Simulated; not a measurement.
# LaTi13N14: the cost of one run

Method: DFT PBE, scalar-relativistic, plane waves, PAW.

### 1 Starting point

It takes space group P4/mmm (No. 123, tetragonal). Conventional cell: a = 5.996 Å, b = 5.996 Å, c = 26.720 Å, α = 90.00°, β = 90.00°, γ = 90.00°. Around La (site symmetry 4mm) lie 5 N at 2.12 Å. N (site symmetry m) is surrounded by 1 La at 2.12 Å and 4 Ti at 2.12 Å. Ti (site symmetry 2mm) is surrounded by 5 N at 2.12 Å. Around Ti (site symmetry 4mm) lie 5 N at 2.12 Å. Around Ti (site symmetry m) lie 6 N at 2.12 Å. Around N (site symmetry 4mm) lie 6 Ti at 2.12 Å. N (site symmetry 2mm) has 6 Ti at 2.12 Å as nearest neighbours. N (site symmetry 4mm) is surrounded by 5 Ti at 2.12 Å and 1 La at 2.12 Å. Only part of the 16 independent sites is listed.

Structure file:

```
CELL_PARAMETERS angstrom
5.99627 0.00000 0.00000
0.00000 5.99627 0.00000
0.00000 0.00000 26.72000
ATOMIC_POSITIONS crystal
La 0.00000 0.00000 0.26198
N 0.25000 0.25000 0.26198
Ti 0.00000 0.50000 0.26198
N 0.25000 0.75000 0.26198
Ti 0.50000 0.00000 0.26198
N 0.75000 0.25000 0.26198
Ti 0.50000 0.50000 0.26198
N 0.75000 0.75000 0.26198
Ti 0.25000 0.25000 0.34132
N 0.50000 0.50000 0.34132
Ti 0.25000 0.75000 0.34132
N 0.50000 0.00000 0.34132
Ti 0.75000 0.25000 0.34132
N 0.00000 0.50000 0.34132
Ti 0.75000 0.75000 0.34132
N 0.00000 0.00000 0.34132
Ti 0.00000 0.00000 0.42066
N 0.25000 0.25000 0.42066
Ti 0.00000 0.50000 0.42066
N 0.25000 0.75000 0.42066
Ti 0.50000 0.00000 0.42066
N 0.75000 0.25000 0.42066
Ti 0.50000 0.50000 0.42066
N 0.75000 0.75000 0.42066
Ti 0.25000 0.25000 0.50000
N 0.50000 0.50000 0.50000
Ti 0.25000 0.75000 0.50000
N 0.50000 0.00000 0.50000
Ti 0.75000 0.25000 0.50000
N 0.00000 0.50000 0.50000
Ti 0.75000 0.75000 0.50000
N 0.00000 0.00000 0.50000
Ti 0.00000 0.00000 0.57934
N 0.25000 0.25000 0.57934
Ti 0.00000 0.50000 0.57934
N 0.25000 0.75000 0.57934
Ti 0.50000 0.00000 0.57934
N 0.75000 0.25000 0.57934
Ti 0.50000 0.50000 0.57934
N 0.75000 0.75000 0.57934
Ti 0.25000 0.25000 0.65868
N 0.50000 0.50000 0.65868
Ti 0.25000 0.75000 0.65868
N 0.50000 0.00000 0.65868
Ti 0.75000 0.25000 0.65868
N 0.00000 0.50000 0.65868
Ti 0.75000 0.75000 0.65868
N 0.00000 0.00000 0.65868
La 0.00000 0.00000 0.73802
N 0.25000 0.25000 0.73802
Ti 0.00000 0.50000 0.73802
N 0.25000 0.75000 0.73802
Ti 0.50000 0.00000 0.73802
N 0.75000 0.25000 0.73802
Ti 0.50000 0.50000 0.73802
N 0.75000 0.75000 0.73802
```

### 2 Relaxing the atoms: La2Ti26N28 slab, no spin

input.yaml

```yaml
crystal:
  lattice:
    - [5.9962655045, 0.0, 0.0]
    - [0.0, 5.9962655045, 0.0]
    - [0.0, 0.0, 26.72]
  atoms:
    - { symbol: La, position: [0.0, 0.0, 0.2619760479] }
    - { symbol: "N", position: [0.25, 0.25, 0.2619760479] }
    - { symbol: Ti, position: [0.0, 0.5, 0.2619760479] }
    - { symbol: "N", position: [0.25, 0.75, 0.2619760479] }
    - { symbol: Ti, position: [0.5, 0.0, 0.2619760479] }
    - { symbol: "N", position: [0.75, 0.25, 0.2619760479] }
    - { symbol: Ti, position: [0.5, 0.5, 0.2619760479] }
    - { symbol: "N", position: [0.75, 0.75, 0.2619760479] }
    - { symbol: Ti, position: [0.25, 0.25, 0.3413173653] }
    - { symbol: "N", position: [0.5, 0.5, 0.3413173653] }
    - { symbol: Ti, position: [0.25, 0.75, 0.3413173653] }
    - { symbol: "N", position: [0.5, 0.0, 0.3413173653] }
    - { symbol: Ti, position: [0.75, 0.25, 0.3413173653] }
    - { symbol: "N", position: [0.0, 0.5, 0.3413173653] }
    - { symbol: Ti, position: [0.75, 0.75, 0.3413173653] }
    - { symbol: "N", position: [0.0, 0.0, 0.3413173653] }
    - { symbol: Ti, position: [0.0, 0.0, 0.4206586826] }
    - { symbol: "N", position: [0.25, 0.25, 0.4206586826] }
    - { symbol: Ti, position: [0.0, 0.5, 0.4206586826] }
    - { symbol: "N", position: [0.25, 0.75, 0.4206586826] }
    - { symbol: Ti, position: [0.5, 0.0, 0.4206586826] }
    - { symbol: "N", position: [0.75, 0.25, 0.4206586826] }
    - { symbol: Ti, position: [0.5, 0.5, 0.4206586826] }
    - { symbol: "N", position: [0.75, 0.75, 0.4206586826] }
    - { symbol: Ti, position: [0.25, 0.25, 0.5] }
    - { symbol: "N", position: [0.5, 0.5, 0.5] }
    - { symbol: Ti, position: [0.25, 0.75, 0.5] }
    - { symbol: "N", position: [0.5, 0.0, 0.5] }
    - { symbol: Ti, position: [0.75, 0.25, 0.5] }
    - { symbol: "N", position: [0.0, 0.5, 0.5] }
    - { symbol: Ti, position: [0.75, 0.75, 0.5] }
    - { symbol: "N", position: [0.0, 0.0, 0.5] }
    - { symbol: Ti, position: [0.0, 0.0, 0.5793413174] }
    - { symbol: "N", position: [0.25, 0.25, 0.5793413174] }
    - { symbol: Ti, position: [0.0, 0.5, 0.5793413174] }
    - { symbol: "N", position: [0.25, 0.75, 0.5793413174] }
    - { symbol: Ti, position: [0.5, 0.0, 0.5793413174] }
    - { symbol: "N", position: [0.75, 0.25, 0.5793413174] }
    - { symbol: Ti, position: [0.5, 0.5, 0.5793413174] }
    - { symbol: "N", position: [0.75, 0.75, 0.5793413174] }
    - { symbol: Ti, position: [0.25, 0.25, 0.6586826347] }
    - { symbol: "N", position: [0.5, 0.5, 0.6586826347] }
    - { symbol: Ti, position: [0.25, 0.75, 0.6586826347] }
    - { symbol: "N", position: [0.5, 0.0, 0.6586826347] }
    - { symbol: Ti, position: [0.75, 0.25, 0.6586826347] }
    - { symbol: "N", position: [0.0, 0.5, 0.6586826347] }
    - { symbol: Ti, position: [0.75, 0.75, 0.6586826347] }
    - { symbol: "N", position: [0.0, 0.0, 0.6586826347] }
    - { symbol: La, position: [0.0, 0.0, 0.7380239521] }
    - { symbol: "N", position: [0.25, 0.25, 0.7380239521] }
    - { symbol: Ti, position: [0.0, 0.5, 0.7380239521] }
    - { symbol: "N", position: [0.25, 0.75, 0.7380239521] }
    - { symbol: Ti, position: [0.5, 0.0, 0.7380239521] }
    - { symbol: "N", position: [0.75, 0.25, 0.7380239521] }
    - { symbol: Ti, position: [0.5, 0.5, 0.7380239521] }
    - { symbol: "N", position: [0.75, 0.75, 0.7380239521] }
scf:
  occupations: { method: gaussian, width: 0.1 }
output:
  forces: true
  stress: false
  eigenvalues: true
  write_density: true
  write_potential: true
  elf: true
  volumetric_format: npy
kpoints:
  mp_grid: { grid: [6, 6, 1] }
hamiltonian:
  xc: pbe
relax:
  f_tol: 0.02
  adjacent_minimum: "off"
```

On the command line:

```sh
dft run input.yaml --threads 8 --pin off --max-ram 20480MiB --backend cpu --events-out ev --progress --plain --runs-dir out
```

What time and memory should one allow on 8 threads of Arm Neoverse N1, shared host?

About 15 min, with a peak of 11 GiB.
